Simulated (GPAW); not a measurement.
# SiF (R-3m) in GPAW: notebook, part 2 of 2

GPAW 26.7.0.

## Step 4: Relaxation of cell and atoms, RPBE+D3(BJ)

run.py

```python
from ase.calculators.mixing import SumCalculator
from ase.filters import FrechetCellFilter
from ase.io import read, write
from ase.optimize import BFGS
from dftd3.ase import DFTD3
from gpaw import GPAW, PW

atoms = read('SiF.xyz')

calc = GPAW(mode=PW(800),
            xc='RPBE',
            kpts={'size': (7, 7, 7), 'gamma': True},
            occupations={'name': 'fermi-dirac', 'width': 0.05},
            nbands=13,
            convergence={'density': 1e-05, 'forces': 0.0001},
            maxiter=150,
            txt='gpaw.txt')
atoms.calc = SumCalculator([calc, DFTD3(method='rpbe', damping='d3bj')])
opt = BFGS(FrechetCellFilter(atoms), trajectory='relax.traj', logfile='-')
done = opt.run(fmax=0.02, steps=60)
calc.write('gs.gpw')
write('result.traj', atoms)
print('Converged:', done)
print('Cell:', atoms.cell.cellpar().round(4))
print('Volume:', round(atoms.get_volume(), 4))
print(atoms.get_scaled_positions().round(5))
```

SiF.xyz

```xyz
2
Lattice="1.3385993048 0.7728406690 3.8983100000 -1.3385993048 0.7728406690 3.8983100000 0.0000000000 -1.5456813379 3.8983100000" Properties=species:S:1:pos:R:3 pbc="T T T"
Si     0.0000000000      0.0000000001      5.8474650000
F      0.0000000000      0.0000000000      0.0000000000
```

Potentials or basis: the program's PAW data sets (release 1.2.1) made for this functional, pw.

Command:

```sh
$ OMP_NUM_THREADS=1 python run.py
```

gpaw.txt:

```text
__  _  _
 | _ |_)|_||  |
 |__||  | ||/\| - 26.7.0

Input parameters:
  mode=PW(ecut=800.0),
  convergence={'density': 1e-05, 'forces': 0.0001},
  kpts=MonkhorstPack(size=(7, 7, 7), gamma=True),
  maxiter=150,
  nbands=13,
  occupations=Occupations(name='fermi-dirac', width=0.05),
  xc=XC(name='RPBE')

Diagonalizing LCAO Hamiltonian
Converting LCAO to pw mode

       Si

       F

Atoms  # Å, Bohr magnetons
|   | symbol |        x |        y |        z |    initial magnetic moments |
|---|--------|----------|----------|----------|-----------------------------|
| 0 |     Si | 0.000000 | 0.000000 | 5.847465 | ( 0.0000,  0.0000,  0.0000) |
| 1 |      F | 0.000000 | 0.000000 | 0.000000 | ( 0.0000,  0.0000,  0.0000) |

Unit cell  # Å
| periodic |         x |         y |        z |  lengths |    angles |
|----------|-----------|-----------|----------|----------|-----------|
[... 1137 lines left out ...]
Stress tensor  # eV/Ang^3
|         x |         y |         z |
|-----------|-----------|-----------|
| -0.086985 |  0.000000 | -0.000000 |
| -0.000000 | -0.086985 |  0.000000 |
| -0.000000 |  0.000000 | -0.087373 |

Forces  # eV/Ang
|        x |       y |        z |
|----------|---------|----------|
| -0.00000 | 0.00000 |  0.00000 |  # Si   0
|  0.00000 | 0.00000 | -0.00000 |  # F    1

Interpolating wave functions to new cell

       Si

       F

Atoms  # Å, Bohr magnetons
|   | symbol |         x |        y |        z |    initial magnetic moments |
|---|--------|-----------|----------|----------|-----------------------------|
| 0 |     Si |  0.000000 | 0.000000 | 5.724540 | ( 0.0000,  0.0000,  0.0000) |
| 1 |      F | -0.000000 | 0.000000 | 0.000000 | ( 0.0000,  0.0000,  0.0000) |

Unit cell  # Å
| periodic |         x |         y |        z |  lengths |    angles |
|----------|-----------|-----------|----------|----------|-----------|
|      yes |  1.280696 |  0.739410 | 3.816360 | 4.092862 | 36.469350 |
|      yes | -1.280696 |  0.739410 | 3.816360 | 4.092862 | 36.469350 |
|      yes |  0.000000 | -1.478821 | 3.816360 | 4.092862 | 36.469350 |
[... 200 lines left out ...]
Stress tensor  # eV/Ang^3
|         x |         y |         z |
|-----------|-----------|-----------|
| -0.090343 |  0.000000 |  0.000000 |
|  0.000000 | -0.090343 |  0.000000 |
|  0.000000 |  0.000000 | -0.078322 |

Forces  # eV/Ang
|       x |       y |        z |
|---------|---------|----------|
| 0.00000 | 0.00000 | -0.00000 |  # Si   0
| 0.00000 | 0.00000 |  0.00000 |  # F    1

# Writing to gs.gpw (mode='')
```

stdout:

```text
<dir> UserWarning: The angles between your unit-cell vectors are 37.2, 37.2 and 37.2 degrees.  Results may be wrong!  Please Niggli-reduce your unit-cell so that the angles are closer to 90 degrees:

  from ase.build import niggli_reduce
  niggli_reduce(atoms)

  warnings.warn(
<dir> UserWarning: The angles between your unit-cell vectors are 36.6, 36.6 and 36.6 degrees.  Results may be wrong!  Please Niggli-reduce your unit-cell so that the angles are closer to 90 degrees:

  from ase.build import niggli_reduce
  niggli_reduce(atoms)

  warnings.warn(
<dir> UserWarning: The angles between your unit-cell vectors are 36.7, 36.7 and 36.7 degrees.  Results may be wrong!  Please Niggli-reduce your unit-cell so that the angles are closer to 90 degrees:

  from ase.build import niggli_reduce
  niggli_reduce(atoms)

  warnings.warn(
<dir> UserWarning: The angles between your unit-cell vectors are 36.5, 36.5 and 36.5 degrees.  Results may be wrong!  Please Niggli-reduce your unit-cell so that the angles are closer to 90 degrees:

  from ase.build import niggli_reduce
  niggli_reduce(atoms)

  warnings.warn(
      Step          Energy          fmax
BFGS:    0       -9.527048        0.836972
BFGS:    1       -9.547207        0.746234
BFGS:    2       -9.587065        0.332977
BFGS:    3       -9.596878        0.120805
BFGS:    4       -9.597075        0.096405
BFGS:    5       -9.597401        0.000508
Converged: True
Cell: [ 4.0929  4.0929  4.0929 36.4693 36.4693 36.4693]
Volume: 21.6836
[[0.5 0.5 0.5]
 [0.  0.  1. ]]
```

It took 2.3 min on 1 thread of Arm Neoverse V1, shared host; peak memory 0.22 GiB.

What came out:

```
Free energy                            : -9.6007 eV
Relaxed volume                         : 10.84 Å³/atom
Relaxed cell                           : a = 4.093 Å, b = 4.093 Å, c = 4.093 Å, α = 36.47°, β = 36.47°, γ = 36.47°
Space group after relaxing (to 0.05 Å) : R-3m (No. 166)
Energy gained by relaxing              : 35.2 meV/atom
Ionic steps                            : 6
Pressure after relaxing                : 0.0 GPa
Band gap on the k mesh                 : none (metal or under the smearing width)
Dispersion energy per atom             : -0.885 eV
```

The path:
```
step  energy change (eV)  largest force (eV/Å)  pressure (GPa)  volume (Å³)
   1              0.0000                0.0000           -9.87        24.20
   2             -0.0202                0.0000           -8.79        23.81
   3             -0.0600                0.0000            3.00        21.17
   4             -0.0698                0.0000            0.10        21.70
   5             -0.0700                0.0000            0.11        21.69
   6             -0.0704                0.0000            0.00        21.68
```

Final structure:
```yaml
crystal:
  lattice:
    - [1.28070, 0.73941, 3.81636]
    - [-1.28070, 0.73941, 3.81636]
    - [0.00000, -1.47882, 3.81636]
  atoms:
    - { symbol: Si, position: [0.50000, 0.50000, 0.50000] }
    - { symbol: F, position: [0.00000, 0.00000, 0.00000] }
```

Caveat: the k mesh is coarse (spacing up to 0.39 Å⁻¹), so the values aren't converged; the real-space grid changes only in steps as the cell moves; an odd number of electrons without spin polarisation forces a metal; a magnetic or distorted state may lie lower; pairwise dispersion overbinds metals, which lowers pressure and volume; the program warned that so skewed a cell can give wrong results.

## Step 5: Relaxation of cell and atoms, RPBE+D3(BJ)+ATM

Changes to run.py since step 4:

```diff
@@ -17,3 +17,3 @@
             txt='gpaw.txt')
-atoms.calc = SumCalculator([calc, DFTD3(method='rpbe', damping='d3bj')])
+atoms.calc = SumCalculator([calc, DFTD3(damping='d3bj', params_tweaks=dict(method='rpbe', atm=True))])
 opt = BFGS(FrechetCellFilter(atoms), trajectory='relax.traj', logfile='-')
```

SiF.xyz is that of step 4.

Potentials or basis: the program's PAW data sets (release 1.2.1) made for this functional, pw.

Command:

```sh
$ OMP_NUM_THREADS=1 python run.py
```

gpaw.txt:

```text
__  _  _
 | _ |_)|_||  |
 |__||  | ||/\| - 26.7.0

Input parameters:
  mode=PW(ecut=800.0),
  convergence={'density': 1e-05, 'forces': 0.0001},
  kpts=MonkhorstPack(size=(7, 7, 7), gamma=True),
  maxiter=150,
  nbands=13,
  occupations=Occupations(name='fermi-dirac', width=0.05),
  xc=XC(name='RPBE')

Diagonalizing LCAO Hamiltonian
Converting LCAO to pw mode

       Si

       F

Atoms  # Å, Bohr magnetons
|   | symbol |        x |        y |        z |    initial magnetic moments |
|---|--------|----------|----------|----------|-----------------------------|
| 0 |     Si | 0.000000 | 0.000000 | 5.847465 | ( 0.0000,  0.0000,  0.0000) |
| 1 |      F | 0.000000 | 0.000000 | 0.000000 | ( 0.0000,  0.0000,  0.0000) |

Unit cell  # Å
| periodic |         x |         y |        z |  lengths |    angles |
|----------|-----------|-----------|----------|----------|-----------|
|      yes |  1.338599 |  0.772841 | 3.898310 | 4.193561 | 37.229527 |
|      yes | -1.338599 |  0.772841 | 3.898310 | 4.193561 | 37.229527 |
|      yes |  0.000000 | -1.545681 | 3.898310 | 4.193561 | 37.229527 |
[... 203 lines left out ...]
Stress tensor  # eV/Ang^3
|         x |         y |         z |
|-----------|-----------|-----------|
| -0.008997 |  0.000000 |  0.000000 |
|  0.000000 | -0.008997 |  0.000000 |
|  0.000000 |  0.000000 | -0.013267 |

Forces  # eV/Ang
|        x |       y |        z |
|----------|---------|----------|
| -0.00000 | 0.00000 | -0.00000 |  # Si   0
|  0.00000 | 0.00000 |  0.00000 |  # F    1

Interpolating wave functions to new cell

       Si
[... 217 lines left out ...]
Stress tensor  # eV/Ang^3
|         x |         y |         z |
[... 465 lines left out ...]
Stress tensor  # eV/Ang^3
|         x |         y |         z |
|-----------|-----------|-----------|
| -0.083268 | -0.000000 | -0.000000 |
|  0.000000 | -0.083268 |  0.000000 |
| -0.000000 |  0.000000 | -0.086226 |

Forces  # eV/Ang
|        x |        y |        z |
|----------|----------|----------|
|  0.00000 | -0.00000 | -0.00000 |  # Si   0
| -0.00000 | -0.00000 |  0.00000 |  # F    1

Interpolating wave functions to new cell

       Si
[... 165 lines left out ...]
SCF iterations
|iter     | |      energy | eigst |  dens |force |
|---------|-|-------------|-------|-------|------|
|iter:   1| |   -7.835203 | -3.15 |       |      |
|iter:   2| |   -7.835194 | -6.19 | -2.97 |      |
|iter:   3| |   -7.835164c| -5.15 | -3.01 |      |
|iter:   4| |   -7.835161c| -6.68 | -3.46 |      |
|iter:   5| |   -7.835161c| -6.78 | -3.96 |      |
|iter:   6| |   -7.835161c| -7.79c| -4.69 |      |
|iter:   7| |   -7.835161c| -8.76c| -5.42c|      |
|iter:   8| |   -7.835161c|-10.01c| -6.11c|-24.95c|

Converged in 8 steps
Energy contributions relative to reference atoms: (reference = -10606.135943)

Energy contributions:
  Kinetic:          13.406890
  Coulomb:         -10.795457
  Zero:              0.076362
  External:          0.000000
  Xc:              -10.519719
  Entropy:          -0.006476
  Spinorbit:         0.000000
  ----------------------------
  Free energy:      -7.838399
  Extrapolated:     -7.835161
[... 24 lines left out ...]
Stress tensor  # eV/Ang^3
|         x |         y |         z |
|-----------|-----------|-----------|
| -0.084392 |  0.000000 | -0.000000 |
|  0.000000 | -0.084392 |  0.000000 |
| -0.000000 |  0.000000 | -0.084103 |

Forces  # eV/Ang
|       x |       y |       z |
|---------|---------|---------|
| 0.00000 | 0.00000 | 0.00000 |  # Si   0
| 0.00000 | 0.00000 | 0.00000 |  # F    1

Interpolating wave functions to new cell

       Si
[... 215 lines left out ...]
Stress tensor  # eV/Ang^3
|         x |         y |         z |
|-----------|-----------|-----------|
| -0.087617 | -0.000000 | -0.000000 |
| -0.000000 | -0.087617 |  0.000000 |
| -0.000000 |  0.000000 | -0.075348 |

Forces  # eV/Ang
|       x |       y |       z |
|---------|---------|---------|
| 0.00000 | 0.00000 | 0.00000 |  # Si   0
| 0.00000 | 0.00000 | 0.00000 |  # F    1

# Writing to gs.gpw (mode='')
```

stdout:

```text
<dir> UserWarning: The angles between your unit-cell vectors are 37.2, 37.2 and 37.2 degrees.  Results may be wrong!  Please Niggli-reduce your unit-cell so that the angles are closer to 90 degrees:

  from ase.build import niggli_reduce
  niggli_reduce(atoms)

  warnings.warn(
<dir> UserWarning: The angles between your unit-cell vectors are 36.6, 36.6 and 36.6 degrees.  Results may be wrong!  Please Niggli-reduce your unit-cell so that the angles are closer to 90 degrees:

  from ase.build import niggli_reduce
  niggli_reduce(atoms)

  warnings.warn(
<dir> UserWarning: The angles between your unit-cell vectors are 36.7, 36.7 and 36.7 degrees.  Results may be wrong!  Please Niggli-reduce your unit-cell so that the angles are closer to 90 degrees:

  from ase.build import niggli_reduce
  niggli_reduce(atoms)

  warnings.warn(
<dir> UserWarning: The angles between your unit-cell vectors are 36.5, 36.5 and 36.5 degrees.  Results may be wrong!  Please Niggli-reduce your unit-cell so that the angles are closer to 90 degrees:

  from ase.build import niggli_reduce
  niggli_reduce(atoms)

  warnings.warn(
      Step          Energy          fmax
BFGS:    0       -9.506400        0.816619
BFGS:    1       -9.525373        0.727377
BFGS:    2       -9.562895        0.317123
BFGS:    3       -9.571919        0.116819
BFGS:    4       -9.572139        0.093620
BFGS:    5       -9.572461        0.000626
Converged: True
Cell: [ 4.0967  4.0967  4.0967 36.48   36.48   36.48  ]
Volume: 21.7564
[[0.5 0.5 0.5]
 [0.  0.  1. ]]
```

Run time: 2.4 min. Hardware: 1 thread of Arm Neoverse V1, shared host; peak memory 0.22 GiB.

Results:

- Free energy: -9.5757 eV
- Relaxed volume: 10.88 Å³/atom
- Relaxed cell: a = 4.097 Å, b = 4.097 Å, c = 4.097 Å, α = 36.48°, β = 36.48°, γ = 36.48°
- Space group after relaxing (to 0.05 Å): R-3m (No. 166)
- Energy gained by relaxing: 33.0 meV/atom
- Ionic steps: 6
- Pressure after relaxing: 0.0 GPa
- Band gap on the k mesh: none (metal or under the smearing width)
- Dispersion energy per atom: -0.869 eV

The path:
| step | energy change (eV) | largest force (eV/Å) | pressure (GPa) | volume (Å³) |
| --- | --- | --- | --- | --- |
| 1 | 0.0000 | 0.0000 | -9.60 | 24.20 |
| 2 | -0.0190 | 0.0000 | -8.54 | 23.82 |
| 3 | -0.0565 | 0.0000 | 2.86 | 21.27 |
| 4 | -0.0655 | 0.0000 | 0.10 | 21.77 |
| 5 | -0.0657 | 0.0000 | 0.10 | 21.76 |
| 6 | -0.0661 | 0.0000 | 0.01 | 21.76 |

Final structure:
```
Si F
1.0
     1.28227    0.74032    3.81979
    -1.28227    0.74032    3.81979
     0.00000   -1.48063    3.81979
Si F
1 1
Direct
  0.50000 0.50000 0.50000
  0.00000 0.00000 0.00000
```

Caveat: the k mesh is coarse (spacing up to 0.39 Å⁻¹), so the values aren't converged; the real-space grid changes only in steps as the cell moves; an odd number of electrons without spin polarisation forces a metal; a magnetic or distorted state may lie lower; pairwise dispersion overbinds metals, which lowers pressure and volume; the program warned that so skewed a cell can give wrong results.

## Step 6: Relaxation of cell and atoms, RPBE+D4

Changes to run.py since step 5:

```diff
@@ -4,3 +4,3 @@
 from ase.optimize import BFGS
-from dftd3.ase import DFTD3
+from dftd4.ase import DFTD4
 from gpaw import GPAW, PW
@@ -17,3 +17,3 @@
             txt='gpaw.txt')
-atoms.calc = SumCalculator([calc, DFTD3(damping='d3bj', params_tweaks=dict(method='rpbe', atm=True))])
+atoms.calc = SumCalculator([calc, DFTD4(method='rpbe')])
 opt = BFGS(FrechetCellFilter(atoms), trajectory='relax.traj', logfile='-')
```

SiF.xyz is that of step 5.

Potentials or basis: the program's PAW data sets (release 1.2.1) made for this functional, pw.

Command:

```sh
$ OMP_NUM_THREADS=1 python run.py
```

It took 2.5 min on 1 thread of Arm Neoverse V1, shared host; peak memory 0.24 GiB.

It converged, with:

```yaml
Free_energy: -8.9340 eV
Relaxed_volume: 11.55 Å³/atom
Relaxed_cell: a = 4.147 Å, b = 4.147 Å, c = 4.147 Å, α = 36.95°, β = 36.95°, γ = 36.95°
Space_group_after_relaxing_to_0.05_Å: R-3m (No. 166)
Energy_gained_by_relaxing: 3.0 meV/atom
Ionic_steps: 6
Pressure_after_relaxing: -0.1 GPa
Band_gap_on_the_k_mesh: none (metal or under the smearing width)
Dispersion_energy_per_atom: -0.502 eV
```

Stress tensor (GPa, compression positive):
```
-0.14  0.00  0.00
 0.00 -0.14  0.00
 0.00  0.00 -0.04
```

The path:
```csv
step,energy change (eV),largest force (eV/Å),pressure (GPa),volume (Å³)
1,0.0000,0.0000,-3.79,24.20
2,-0.0021,0.0000,-3.33,24.05
3,-0.0050,0.0000,0.36,23.02
4,-0.0057,0.0000,0.05,23.09
5,-0.0061,0.0000,-0.13,23.12
6,-0.0061,0.0000,-0.11,23.10
```

Final structure:
```
Si F
1.0
     1.31436    0.75885    3.85958
    -1.31436    0.75885    3.85958
     0.00000   -1.51769    3.85958
Si F
1 1
Direct
  0.50000 0.50000 0.50000
  0.00000 0.00000 0.00000
```

Levels at points of the mesh, in eV from the Fermi level:
```
           k point  band 3  band 4  band 5  band 6  band 7  band 8
(0.00, 0.00, 0.00)   -7.64   -3.51   -3.51    3.47    7.96   11.92
```

Caveat: the k mesh is coarse (spacing up to 0.39 Å⁻¹), so the values aren't converged; the real-space grid changes only in steps as the cell moves; an odd number of electrons without spin polarisation forces a metal; a magnetic or distorted state may lie lower; pairwise dispersion overbinds metals, which lowers pressure and volume; the program warned that so skewed a cell can give wrong results.
